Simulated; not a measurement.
A first try at a single point in a Gaussian basis of CH7NOSSi, SMILES NC(O)([SiH3])S, using the DFT code, driven from Python.

Script `ch7nossi.py`:
```python
# -*- coding: utf-8 -*-
"""Electronic structure of the CH7NOSSi molecule."""

from pathlib import Path

import dft
import numpy as np

molecule = (
    dft.Crystal.molecule()
    .atom("N", (-0.6276, 0.8422, 1.1407))
    .atom("C", (-0.235, -0.2395, 0.3278))
    .atom("O", (0.2658, -1.1587, 1.2397))
    .atom("Si", (1.0122, 0.3105, -1.0891))
    .atom("S", (-1.6998, -0.9816, -0.4627))
    .atom("H", (0.1365, 1.4037, 1.482))
    .atom("H", (-1.1667, 1.5335, 0.5368))
    .atom("H", (-0.313, -1.0995, 1.9699))
    .atom("H", (1.348, -0.8306, -1.9043))
    .atom("H", (0.2858, 1.3332, -1.917))
    .atom("H", (2.1518, 0.9421, -0.5048))
    .atom("H", (-1.0811, -2.1106, -0.785))
)

calc = molecule.calculation()
calc = calc.basis(gaussian="def2-SVPDX")
calc = calc.functional("r2scan")
calc = calc.forces()
calc = calc.orbitals()
result = calc.run(runs_dir="ch7nossi_runs")
rep = result.report

for key in ("converged", "free_energy_ev", "reference_energy_ev", "n_frozen", "n_occupied", "n_virtual"):
    print(f"{key:22s} {rep[key]}")

symbols = [site.symbol for site in molecule.cartesian_sites]
print("forces (eV/A)")
for symbol, f in zip(symbols, rep["forces_ev_ang"]):
    print(f"  {symbol:2s} {f[0]:9.4f} {f[1]:9.4f} {f[2]:9.4f}")

charges = rep["charge_distribution"]
print("dipole moment", round(4.803205 * float(np.linalg.norm(charges["dipole_moment_e_ang"])), 3), "D")
print("Mulliken:", [(s, round(q, 3)) for s, q in zip(symbols, charges["mulliken_charges_e"])])

lines = Path(rep["orbitals_path"]).read_text().splitlines()
field_of = lambda key: [line.split("=")[1].strip() for line in lines if line.startswith(key)]
orbitals = [(27.211386 * float(e), s, float(n)) for e, s, n in zip(field_of("Ene="), field_of("Spin="), field_of("Occup="))]
homo = max(e for e, _, n in orbitals if n > 0.5)
lumo = min(e for e, _, n in orbitals if n < 0.5)
print(f"HOMO {homo:.3f} eV, LUMO {lumo:.3f} eV, gap {lumo - homo:.3f} eV")
```

Running `python ch7nossi.py` prints:
```text
Traceback (most recent call last):
  File "ch7nossi.py", line 30, in <module>
    result = calc.run(runs_dir="ch7nossi_runs")
  ...
dft.GaussianBasisError: pseudopotentials/gaussian/def2-svpdx.bse can't be read: No such file or directory (os error 2)
```
(Library frames cut from the traceback.)

What is wrong, and how is it mended?

The fault: the library has no basis set of that name. The correction:

```diff
--- before
+++ after
@@ -25,3 +25,3 @@
 calc = molecule.calculation()
-calc = calc.basis(gaussian="def2-SVPDX")
+calc = calc.basis(gaussian="def2-SVPD")
 calc = calc.functional("r2scan")
```

After the fix:

Running `python ch7nossi.py` prints:
```text
converged              True
free_energy_ev         -23387.532752022482
reference_energy_ev    -23387.532752022482
n_frozen               0
n_occupied             [29, 29]
n_virtual              [141, 141]
forces (eV/A)
  N    -2.8055    2.9923   -1.1300
  C     1.5784   -0.5564   -0.0679
  O     2.4501   -0.9370   -1.6407
  Si   -1.6428   -0.2268    0.2618
  S    -1.4738    0.5612   -0.4083
  H     0.7573   -0.1189    0.2042
  H     0.4545   -0.8984    1.0949
  H    -1.2432   -0.0098    1.6865
  H     0.3681   -0.7121   -0.5922
  H     0.0221   -0.1521    0.1659
  H     1.1498    0.5223    0.5745
  H     0.3852   -0.4642   -0.1488
dipole moment 1.66 D
Mulliken: [('N', -0.161), ('C', 0.088), ('O', -0.447), ('Si', -0.103), ('S', -0.384), ('H', 0.024), ('H', 0.108), ('H', 0.217), ('H', 0.104), ('H', 0.117), ('H', 0.126), ('H', 0.311)]
HOMO -6.011 eV, LUMO -0.711 eV, gap 5.300 eV
```

Notes:
- Total energies depend on the basis set; only differences at equal settings carry meaning.
- The geometry is a force-field or estimated start, not a minimum of this method, and the basis set is short of its limit.
- Levels such as HOMO and LUMO are orbital energies: with these approximate functionals they aren't the ionisation energy and electron affinity, and their gap isn't the fundamental gap.
- Mulliken charges are unreliable in a basis with diffuse functions.
- Run time: 17 s on 1 thread of Arm Neoverse V2 (shared host), peak memory 0.32 GiB.
